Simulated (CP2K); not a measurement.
# revPBE-D3(BJ)/TZV2P-MOLOPT-PBE-GTH (core potential) run of InClF2 (SMILES [F][In]([F])[Cl])

What is the vertical singlet–triplet gap of InClF2 at revPBE-D3(BJ)/TZV2P-MOLOPT-PBE-GTH (core potential)? 

Program for the calculation: CP2K 2026.2.

5 further runs of the same task are left out: 3 that didn't finish, 2 set aside as unsound or not needed. Runs told in other sessions of the task aren't counted.

## (1) The structure to begin with

The species is InClF2 (4 atoms), meant as a singlet with charge 0. SMILES: `[F][In]([F])[Cl]`. The coordinates come from a PBE0-D4/def2-TZVP relaxation.

Bond lengths: F1–In2 1.923 Å, In2–F3 1.923 Å, In2–Cl4 2.277 Å. Angles: F1–In2–F3 114.8°, F1–In2–Cl4 122.6°, F3–In2–Cl4 122.6°.

## (2) A single-point energy at revPBE-D3(BJ)/TZV2P-MOLOPT-PBE-GTH (core potential)

File run.inp:

```
&GLOBAL
  PROJECT_NAME run
  RUN_TYPE ENERGY
  PRINT_LEVEL MEDIUM
&END GLOBAL
&FORCE_EVAL
  METHOD QUICKSTEP
  &DFT
    BASIS_SET_FILE_NAME BASIS_MOLOPT_UZH
    POTENTIAL_FILE_NAME POTENTIAL_UZH
    CHARGE 0
    MULTIPLICITY 1
    &QS
      METHOD GPW
      EPS_DEFAULT 1.0E-10
    &END QS
    &MGRID
      CUTOFF 400
      REL_CUTOFF 50
      NGRIDS 4
    &END MGRID
    &POISSON
      PERIODIC NONE
      POISSON_SOLVER MULTIPOLE
    &END POISSON
    &SCF
      SCF_GUESS ATOMIC
      EPS_SCF 1.0E-06
      MAX_SCF 80
      ADDED_MOS 10
      &DIAGONALIZATION
        ALGORITHM STANDARD
      &END DIAGONALIZATION
      &MIXING
        METHOD BROYDEN_MIXING
        ALPHA 0.2
        NBUFFER 4
      &END MIXING
    &END SCF
    &XC
      &XC_FUNCTIONAL
        &PBE
          PARAMETRIZATION REVPBE
        &END PBE
      &END XC_FUNCTIONAL
      &VDW_POTENTIAL
        POTENTIAL_TYPE PAIR_POTENTIAL
        &PAIR_POTENTIAL
          TYPE DFTD3(BJ)
          PARAMETER_FILE_NAME dftd3.dat
          REFERENCE_FUNCTIONAL revPBE
          R_CUTOFF 15
        &END PAIR_POTENTIAL
      &END VDW_POTENTIAL
    &END XC
    &PRINT
      &MOMENTS
        PERIODIC F
        REFERENCE COM
        MAX_MOMENT 1
      &END MOMENTS
      &MO ON
        ENERGIES T
        OCCUPATION_NUMBERS T
        NDIGITS 6
        &EACH
          QS_SCF 0
        &END EACH
        ADD_LAST NUMERIC
      &END MO
      &HIRSHFELD OFF
      &END HIRSHFELD
    &END PRINT
  &END DFT
  &SUBSYS
    &CELL
      ABC [angstrom] 9.2 9.8 10.1
      PERIODIC NONE
    &END CELL
    &COORD
      SCALED T
      F    0.59542391   0.59508163   0.65160396
      In   0.53656522   0.52823469   0.48086139
      F    0.62186957   0.35678571   0.43064356
      Cl   0.37813043   0.64321429   0.34839604
    &END COORD
    &KIND F
      BASIS_SET TZV2P-MOLOPT-PBE-GTH-q7
      POTENTIAL GTH-PBE-q7
    &END KIND
    &KIND In
      BASIS_SET TZV2P-MOLOPT-PBE-GTH-q13
      POTENTIAL GTH-PBE-q13
    &END KIND
    &KIND Cl
      BASIS_SET TZV2P-MOLOPT-PBE-GTH-q7
      POTENTIAL GTH-PBE-q7
    &END KIND
  &END SUBSYS
&END FORCE_EVAL
```

On the command line:

```bash
$ OMP_NUM_THREADS=1 cp2k.psmp -i run.inp -o run.out
```

Standard output:

```text
CP2K| version string:                                       CP2K version 2026.2
[...]
 GLOBAL| Method name                                                        CP2K
[...]
 GLOBAL| Run type                                                         ENERGY
[...]
 DFT| Spin restricted Kohn-Sham (RKS) calculation                            RKS
 DFT| Multiplicity                                                             1
[...]
 DFT| Charge                                                                   0
[...]
 FUNCTIONAL| PBE:
[...]
 QS| Method:                                                                 GPW
[...]
 QS| Density cutoff [a.u.]:                                                200.0
[...]
 QS| Relative density cutoff [a.u.]:                                        25.0
[...]
                             - Atoms:                                          4
[...]
                             - Spherical basis functions:                    128
[...]
 Number of electrons:                                                         34
[...]
     1 NoMix/Diag. 0.20E+00    1.2     1.63851777      -119.7761092327 -1.20E+02
[...]
    28 Broy./Diag. 0.20E+00    1.3     0.00000085      -119.9246430696  1.50E-05
  *** SCF run converged in    28 steps ***
[...]
  Overlap energy of the core charge distribution:               0.00000001339311
  Self energy of the core charge distribution:               -252.37049488136699
  Core Hamiltonian energy:                                     72.34309718176537
  Hartree energy:                                              79.90590516239088
  Exchange-correlation energy:                                -19.79826737743825
  Dispersion energy:                                           -0.00488316836920
  Total energy:                                              -119.92464306962511
[...]
                     Mulliken Population Analysis
 #  Atom  Element  Kind  Atomic population                           Net charge
       1     F        1          7.497407                             -0.497407
       2     In       2         11.659029                              1.340971
       3     F        1          7.497392                             -0.497392
       4     Cl       3          7.346172                             -0.346172
 # Total charge                             34.000000                 -0.000000
[...]
  Dipole moment [Debye]
    X= -0.6899045E+00 Y=  0.5508092E+00 Z= -0.6568560E+00  Total=      1.1003721
 ENERGY| Total FORCE_EVAL ( QS ) energy [hartree]           -119.924643069625105
[...]
```

It took 35 s on 1 thread of Arm Neoverse V1, shared host; peak memory 1.1 GiB.

## (3) The triplet, same level

File gas.inp:

```
&GLOBAL
   PROJECT gas
   RUN_TYPE ENERGY
   PRINT_LEVEL MEDIUM
&END

&FORCE_EVAL
   METHOD QS
   &DFT
      BASIS_SET_FILE_NAME BASIS_MOLOPT_UZH
      POTENTIAL_FILE_NAME POTENTIAL_UZH
      CHARGE 0
      MULTIPLICITY 3
      UKS T
      &QS
         METHOD GPW
         EPS_DEFAULT 1.0E-10
      &END
      &MGRID
         CUTOFF 400
         REL_CUTOFF 50
         NGRIDS 4
      &END
      &POISSON
         PERIODIC NONE
         POISSON_SOLVER MULTIPOLE
      &END
      &SCF
         SCF_GUESS ATOMIC
         EPS_SCF 1.0E-05
         MAX_SCF 40
         &OT ON
            MINIMIZER CG
            PRECONDITIONER FULL_ALL
         &END
         &OUTER_SCF
            EPS_SCF 1.0E-05
            MAX_SCF 5
         &END
      &END
      &XC
         &XC_FUNCTIONAL
            &PBE
               PARAMETRIZATION REVPBE
            &END
         &END
         &VDW_POTENTIAL
            POTENTIAL_TYPE PAIR_POTENTIAL
            &PAIR_POTENTIAL
               TYPE DFTD3(BJ)
               PARAMETER_FILE_NAME dftd3.dat
               REFERENCE_FUNCTIONAL revPBE
               R_CUTOFF 15
            &END
         &END
      &END
      &PRINT
         &MOMENTS
            PERIODIC F
            REFERENCE COM
            MAX_MOMENT 1
         &END
         &MO_CUBES
            NLUMO 2
            NHOMO -1
            WRITE_CUBE F
         &END
         &HIRSHFELD OFF
         &END
      &END
   &END
   &SUBSYS
      &CELL
         ABC [angstrom] 9.2 9.8 10.1
         PERIODIC NONE
      &END
      &COORD
         F      5.477900     5.831800     6.581200
         In     4.936400     5.176700     4.856700
         F      5.721200     3.496500     4.349500
         Cl     3.478800     6.303500     3.518800
      &END
      &KIND F
         BASIS_SET TZV2P-MOLOPT-PBE-GTH-q7
         POTENTIAL GTH-PBE-q7
      &END
      &KIND In
         BASIS_SET TZV2P-MOLOPT-PBE-GTH-q13
         POTENTIAL GTH-PBE-q13
      &END
      &KIND Cl
         BASIS_SET TZV2P-MOLOPT-PBE-GTH-q7
         POTENTIAL GTH-PBE-q7
      &END
   &END
&END
```

On the command line:

```bash
$ OMP_NUM_THREADS=1 cp2k.psmp -i gas.inp > gas.out 2>&1
```

Standard output:

```text
CP2K| version string:                                       CP2K version 2026.2
[...]
 GLOBAL| Method name                                                        CP2K
[...]
 GLOBAL| Run type                                                         ENERGY
[...]
 DFT| Spin unrestricted (spin-polarized) Kohn-Sham calculation               UKS
 DFT| Multiplicity                                                             3
[...]
 DFT| Charge                                                                   0
[...]
 FUNCTIONAL| PBE:
[...]
 QS| Method:                                                                 GPW
[...]
 QS| Density cutoff [a.u.]:                                                200.0
[...]
 QS| Relative density cutoff [a.u.]:                                        25.0
[...]
                             - Atoms:                                          4
[...]
                             - Spherical basis functions:                    128
[...]
 Number of electrons:                                                         18
[...]
     1 OT CG       0.15E+00    1.9     0.05760812      -118.1845899976 -1.18E+02
[...]
    27 OT CG       0.30E+00    2.0     0.00000514      -119.7568973030 -8.26E-08
  *** SCF run converged in    27 steps ***
[...]
  Overlap energy of the core charge distribution:               0.00000001339311
  Self energy of the core charge distribution:               -252.37049488136699
  Core Hamiltonian energy:                                     72.44306099975614
  Hartree energy:                                              79.92577223020463
  Exchange-correlation energy:                                -19.75035249659660
  Dispersion energy:                                           -0.00488316843904
  Total energy:                                              -119.75689730304876
[...]
                     Mulliken Population Analysis
 #  Atom  Element  Kind  Atomic population (alpha,beta) Net charge  Spin moment
       1     F        1         3.808952     3.547973    -0.356926     0.260979
       2     In       2         6.538300     5.666039     0.795662     0.872261
       3     F        1         3.808878     3.547320    -0.356198     0.261558
       4     Cl       3         3.843870     3.238668    -0.082538     0.605202
 # Total charge and spin       18.000000    16.000000     0.000000     2.000000
[...]
  Dipole moment [Debye]
    X= -0.1553348E+01 Y=  0.1208449E+01 Z= -0.1442773E+01  Total=      2.4402525
[...]
 WARNING : did not converge in ot_eigensolver
 number of iterations          299  exceeded maximum
 current gradient / target gradient   3.0396978021852888E-005  /    1.0000000000000001E-005
[...]
 WARNING : did not converge in ot_eigensolver
 number of iterations          299  exceeded maximum
 current gradient / target gradient   2.9327411262233730E-005  /    1.0000000000000001E-005
[...]
 HOMO - LUMO gap [eV] :    0.207633
 ENERGY| Total FORCE_EVAL ( QS ) energy [hartree]           -119.756897303048760
[...]
```

Wall time 3.6 min (1 thread of Arm Neoverse V1, shared host); peak memory 0.96 GiB.

## (4) What came out

Level: revPBE-D3(BJ)/TZV2P-MOLOPT-PBE-GTH (core potential).

| quantity | value |
| --- | --- |
| singlet: total energy | -119.92464 Eh |
| singlet: dipole moment | 1.10 D |
| singlet: HOMO energy | -8.36 eV |
| singlet: LUMO energy | -3.95 eV |
| singlet: HOMO–LUMO gap | 4.41 eV |
| singlet: dispersion energy | -12.82 kJ/mol |
| triplet: total energy | -119.75690 Eh |
| triplet: dipole moment | 2.44 D |
| triplet: HOMO energy (highest over α and β) | -4.22 eV |
| triplet: dispersion energy | -12.82 kJ/mol |
| triplet: ⟨S²⟩ | 2.003 |
| vertical energy of the triplet above the singlet | 4.565 eV |

At this shape the triplet lies 4.56 eV (105 kcal/mol) above the singlet.
